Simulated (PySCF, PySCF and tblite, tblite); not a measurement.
# C5H8OS: a path driven as rotation about a bond, and NMR exchange, part 2 of 2

PySCF and tblite. Atoms count from 0. Earlier steps stand in the parts before.

### 7 Shieldings, saddle of leg 1: PBE0/pcSseg-1 in chloroform

Job settings and geometry (Å):

```
{"job": {"kind": "nmr", "xc": "PBE0", "basis": "pcSseg-1", "solvent": "chloroform", "pop": false}, "charge": 0, "multiplicity": 1}
C     -2.426187     0.061609     1.028391
C     -1.303718     0.656810     0.211506
O     -1.430864     1.668145    -0.435281
C     -0.037417    -0.098079     0.317187
C      0.959759    -0.076458    -0.566776
C      2.234640    -0.830114    -0.412566
S      0.809099     0.792002    -2.135263
H     -2.555580    -0.988235     0.773450
H     -2.177446     0.127441     2.086224
H     -3.349275     0.603399     0.841994
H      0.066143    -0.712011     1.203012
H      3.080554    -0.146933    -0.483142
H      2.273706    -1.351763     0.540754
H      2.333083    -1.551123    -1.223468
H      1.523504     1.845311    -1.746023
```

What it wrote:

```text
coarse grid: 13104 points
cycle   1  E = -668.0538658070  dE =  9.383e-01  |g| = 7.928e-01  |ddm| = 3.568e+00
cycle   2  E = -667.7497098467  dE =  3.042e-01  |g| = 1.486e+00  |ddm| = 2.340e+00
cycle   3  E = -668.1769866432  dE = -4.273e-01  |g| = 1.633e-01  |ddm| = 1.777e+00
cycle   4  E = -668.1829385239  dE = -5.952e-03  |g| = 4.850e-02  |ddm| = 1.736e-01
cycle   5  E = -668.1834359437  dE = -4.974e-04  |g| = 1.584e-02  |ddm| = 5.054e-02
cycle   6  E = -668.1834920181  dE = -5.607e-05  |g| = 5.466e-03  |ddm| = 1.786e-02
cycle   7  E = -668.1834985923  dE = -6.574e-06  |g| = 1.862e-03  |ddm| = 6.126e-03
final grid: 121976 points
cycle   8  E = -668.2376689071  dE = -1.574e-05  |g| = 1.326e-02  |ddm| = 3.359e-02
cycle   9  E = -668.2375963974  dE =  7.251e-05  |g| = 2.325e-02  |ddm| = 3.194e-02
cycle  10  E = -668.2377051890  dE = -1.088e-04  |g| = 2.641e-03  |ddm| = 2.154e-02
cycle  11  E = -668.2377065602  dE = -1.371e-06  |g| = 2.506e-04  |ddm| = 2.343e-03
cycle  12  E = -668.2377065693  dE = -9.049e-09  |g| = 1.792e-04  |ddm| = 4.263e-04
cycle  13  E = -668.2377065771  dE = -7.801e-09  |g| = 2.843e-05  |ddm| = 1.630e-04
cycle  14  E = -668.2377065772  dE = -1.879e-10  |g| = 8.156e-06  |ddm| = 3.767e-05
converged SCF energy = -668.2377065772

GIAO shielding tensors (ppm)
atom      isotropic    diamagn.    paramagn.     s11        s22        s33       span
  0 C      151.696     252.434    -100.738    130.867    133.889    190.333     59.466
  1 C      -16.405     246.683    -263.088   -102.351    -47.293    100.428    202.779
  2 O     -306.873     403.267    -710.140   -902.430   -375.005    356.817   1259.247
  3 C       47.864     260.180    -212.317    -59.467     73.043    130.015    189.482
  4 C       31.037     261.462    -230.426    -66.202     15.047    144.265    210.467
  5 C      152.031     247.818     -95.787    131.620    137.484    186.989     55.370
  6 S      550.186    1056.832    -506.645    431.548    466.761    752.250    320.701
  7 H       29.198      29.779      -0.581     26.244     29.170     32.181      5.937
  8 H       29.195      29.135       0.060     26.183     28.423     32.979      6.796
  9 H       29.719      28.186       1.533     26.451     28.146     34.560      8.109
 10 H       24.612      35.338     -10.727     20.510     23.148     30.176      9.666
 11 H       29.352      28.941       0.410     25.587     28.492     33.976      8.389
 12 H       29.456      30.474      -1.018     24.844     28.059     35.465     10.621
 13 H       29.181      28.688       0.493     25.829     27.582     34.133      8.304
 14 H       28.788      29.780      -0.991     22.257     25.970     38.137     15.880
```

Wall time 18 s (1 thread of Arm Neoverse V1, shared host); peak memory 0.86 GiB.

Key values: HOMO -6.60 eV, LUMO -1.55 eV; dipole 4.41 D.

### 8 Shieldings, end: PBE0/pcSseg-1 in chloroform

Job settings and geometry (Å):

```
{"job": {"kind": "nmr", "xc": "PBE0", "basis": "pcSseg-1", "solvent": "chloroform", "pop": false}, "charge": 0, "multiplicity": 1}
C     -2.470722     0.118953     1.109125
C     -1.344057     0.481815     0.177610
O     -1.446094     1.362961    -0.664605
C     -0.112556    -0.260204     0.315906
C      0.924728     0.033851    -0.498800
C      2.238894    -0.665081    -0.442982
S      0.731678     1.295219    -1.681207
H     -2.727054    -0.931182     0.983430
H     -2.155425     0.271575     2.139599
H     -3.340988     0.734705     0.899551
H     -0.035564    -1.033972     1.062457
H      3.036354     0.045433    -0.226282
H      2.231706    -1.430575     0.329609
H      2.459364    -1.134839    -1.401275
H      1.995551     1.148899    -2.162717
```

What it wrote:

```text
coarse grid: 13104 points
cycle   1  E = -668.0701354426  dE =  1.015e+00  |g| = 7.801e-01  |ddm| = 3.584e+00
cycle   2  E = -667.7150640654  dE =  3.551e-01  |g| = 1.532e+00  |ddm| = 2.333e+00
cycle   3  E = -668.1882744196  dE = -4.732e-01  |g| = 1.784e-01  |ddm| = 1.819e+00
cycle   4  E = -668.1951833780  dE = -6.909e-03  |g| = 5.123e-02  |ddm| = 1.828e-01
cycle   5  E = -668.1957769857  dE = -5.936e-04  |g| = 1.305e-02  |ddm| = 5.584e-02
cycle   6  E = -668.1958203214  dE = -4.334e-05  |g| = 4.139e-03  |ddm| = 2.082e-02
cycle   7  E = -668.1958239927  dE = -3.671e-06  |g| = 1.308e-03  |ddm| = 4.769e-03
final grid: 121976 points
cycle   8  E = -668.2505794711  dE = -1.841e-05  |g| = 1.323e-02  |ddm| = 3.567e-02
cycle   9  E = -668.2504991847  dE =  8.029e-05  |g| = 2.406e-02  |ddm| = 3.106e-02
cycle  10  E = -668.2506150763  dE = -1.159e-04  |g| = 2.579e-03  |ddm| = 2.156e-02
cycle  11  E = -668.2506164373  dE = -1.361e-06  |g| = 2.106e-04  |ddm| = 2.206e-03
cycle  12  E = -668.2506164455  dE = -8.184e-09  |g| = 1.382e-04  |ddm| = 4.173e-04
cycle  13  E = -668.2506164500  dE = -4.460e-09  |g| = 2.954e-05  |ddm| = 1.290e-04
cycle  14  E = -668.2506164502  dE = -2.067e-10  |g| = 1.140e-05  |ddm| = 4.419e-05
converged SCF energy = -668.2506164502

GIAO shielding tensors (ppm)
atom      isotropic    diamagn.    paramagn.     s11        s22        s33       span
  0 C      155.329     250.959     -95.630    135.023    139.672    191.293     56.270
  1 C      -14.191     248.854    -263.045    -88.433    -60.742    106.602    195.035
  2 O     -234.613     407.181    -641.795   -722.012   -314.419    332.591   1054.603
  3 C       65.431     257.881    -192.450    -36.561     88.867    143.988    180.549
  4 C       13.482     264.080    -250.598    -84.906    -27.023    152.375    237.281
  5 C      157.101     247.170     -90.070    135.430    146.726    189.146     53.716
  6 S      411.551    1055.336    -643.785    192.121    424.392    618.140    426.018
  7 H       29.136      29.053       0.084     25.768     28.534     33.107      7.339
  8 H       29.134      29.013       0.121     25.800     28.469     33.134      7.335
  9 H       29.671      27.875       1.796     25.970     28.351     34.692      8.722
 10 H       24.930      35.364     -10.434     21.509     23.120     30.159      8.650
 11 H       29.284      28.813       0.471     25.231     28.020     34.602      9.371
 12 H       29.342      30.127      -0.785     24.322     28.209     35.495     11.174
 13 H       29.293      28.819       0.474     25.222     28.060     34.598      9.376
 14 H       27.517      29.902      -2.385     20.782     27.338     34.431     13.650
```

It took 18 s on 1 thread of Arm Neoverse V1, shared host; peak memory 0.87 GiB.

Key values: HOMO -6.83 eV, LUMO -1.36 eV; dipole 4.60 D.

### 9 The path in numbers

Job settings and geometry (Å):

```
{"job": {"smiles": "CC(=O)C=C(C)S", "charge": 0, "mult": 1, "motion": "rotation", "what": "enol ether", "atoms": [4, 6], "drives": [{"terms": [["t", [3, 4, 6, 14], 0.5], ["t", [5, 4, 6, 14], 0.5]], "by": 180, "n": 12}], "study": "path", "level": {"kind": "nmr", "xc": "PBE0", "basis": "pcSseg-1", "solvent": "chloroform"}, "fields": [60, 90, 600], "first": 4, "seed": 987, "kind": "path"}, "charge": 0, "multiplicity": 1}
C     -2.310687     0.223792     1.034921
C     -1.211934     0.592885     0.071972
O     -1.374102     1.505600    -0.740713
C     -0.006305    -0.187150     0.186681
C      1.116776    -0.046089    -0.563407
C      2.319092    -0.907137    -0.365441
S      1.281211     1.134830    -1.821938
H     -2.594606    -0.816759     0.889515
H     -1.957980     0.339773     2.057975
H     -3.174764     0.862581     0.873421
H     -0.009638    -0.954972     0.946985
H      3.183408    -0.286353    -0.132591
H      2.165485    -1.622829     0.437844
H      2.544050    -1.443954    -1.286309
H      0.025580     1.613770    -1.610829
```

What it wrote:

```text
stationary points (kcal/mol above the start)
  n  kind          group   xTB      DFT    lowest mode
  0  minimum      Cs       0.00     0.00      62.2
  1  saddle       C1      13.04    12.46    -334.9
  2  minimum      Cs       3.28     4.29      91.4

GFN2-xTB energies: T/K, barrier G, reaction G (kcal/mol), k forward, k back (1/s)
 150.00    12.25     3.62   8.77e-06       1.67
 200.00    12.21     3.62      0.383    3.5e+03
 250.00    12.15     3.62        247   3.59e+05
 298.15    12.10     3.60   1.67e+04   7.29e+06
 350.00    12.05     3.58   4.35e+05   7.48e+07
 400.00    12.01     3.56   4.58e+06   4.02e+08
 500.00    11.93     3.49   1.27e+08   4.27e+09

PBE0/pcSseg-1 + D3(BJ), IEF-PCM chloroform energies: T/K, barrier G, reaction G (kcal/mol), k forward, k back (1/s)
 150.00    11.67     4.63   6.23e-05        344
 200.00    11.62     4.63       1.67   1.91e+05
 250.00    11.57     4.62        802   8.78e+06
 298.15    11.52     4.61   4.47e+04   1.06e+08
 350.00    11.47     4.59   1.01e+06   7.34e+08
 400.00    11.42     4.56   9.56e+06   2.96e+09
 500.00    11.35     4.50   2.28e+08   2.11e+10
```

Barriers by level (kcal/mol; entropies in cal/(mol K)). Zero-point and thermal terms come from xTB in every row. ΔG‡ leaves symmetry out; the rate counts equivalent paths (a factor of 2); effective ΔG‡, where given, is the barrier that would give that rate by Eyring's equation alone:

```csv
level,ΔE‡,with zero-point,ΔH‡,ΔS‡,ΔG‡ (298 K),ΔE of reaction,k at 298 K (1/s),effective ΔG‡
GFN2-xTB,13.04,12.31,12.37,0.9,12.10,3.28,1.7e+04,11.69
"PBE0/pcSseg-1 + D3(BJ), IEF-PCM chloroform",12.46,11.72,11.79,0.9,11.52,4.29,4.5e+04,11.11
```

Sites that the driver pairs across this motion, and where their lines would merge (no couplings; faster rotations or exchange between molecules can average them sooner):

| nucleus | sites: shielding (ppm) | proton frequency (MHz) | spread (Hz) | coalescence (K) | lines at 298 K |
| --- | --- | --- | --- | --- | --- |
| 1H | H14: 17.80; H14 (end): 27.52 | 600 | 5827 | not given | – |
| 17O | O2: -173.8; O2 (end): -234.6 | 600 | 4945 | not given | – |
| 13C | C4: 5.9; C4 (end): 13.5 | 600 | 1138 | not given | – |
| 13C | C1: -19.3; C1 (end): -14.2 | 600 | 774 | not given | – |
| 13C | C3: 68.3; C3 (end): 65.4 | 600 | 437 | not given | – |
| 13C | C0: 152.7; C0 (end): 155.3 | 600 | 397 | not given | – |
| 1H | H10: 25.13; H10 (end): 24.93 | 600 | 122 | not given | – |
| 13C | C5: 156.7; C5 (end): 157.1 | 600 | 66 | not given | – |

A dash: the driver gave no coalescence for this row (it judged the minor form too scarce).

Rows that set an atom against itself at the end compare its shielding in the two forms.

Lines of quadrupolar nuclei are broad, so their coalescence could hardly be seen.

### 10 What came out

The summary covers parts 1 to 2.

```
                                            quantity                               value
barrier (PBE0/pcSseg-1 + D3(BJ), IEF-PCM chloroform)  ΔE‡ 12.5, ΔG‡(298 K) 11.5 kcal/mol
                                  barrier (GFN2-xTB)                   ΔE‡ 13.0 kcal/mol
                                       rate at 298 K                         4.5e+04 s⁻¹
                                     end of the path         4.3 kcal/mol from the start
```

In words: DFT puts the top 12.5 kcal/mol above the start (xTB: 13.0); the rate from the DFT barrier is 4.5e+04 s⁻¹ at 298 K. An error of 1.4 kcal/mol changes that rate tenfold.
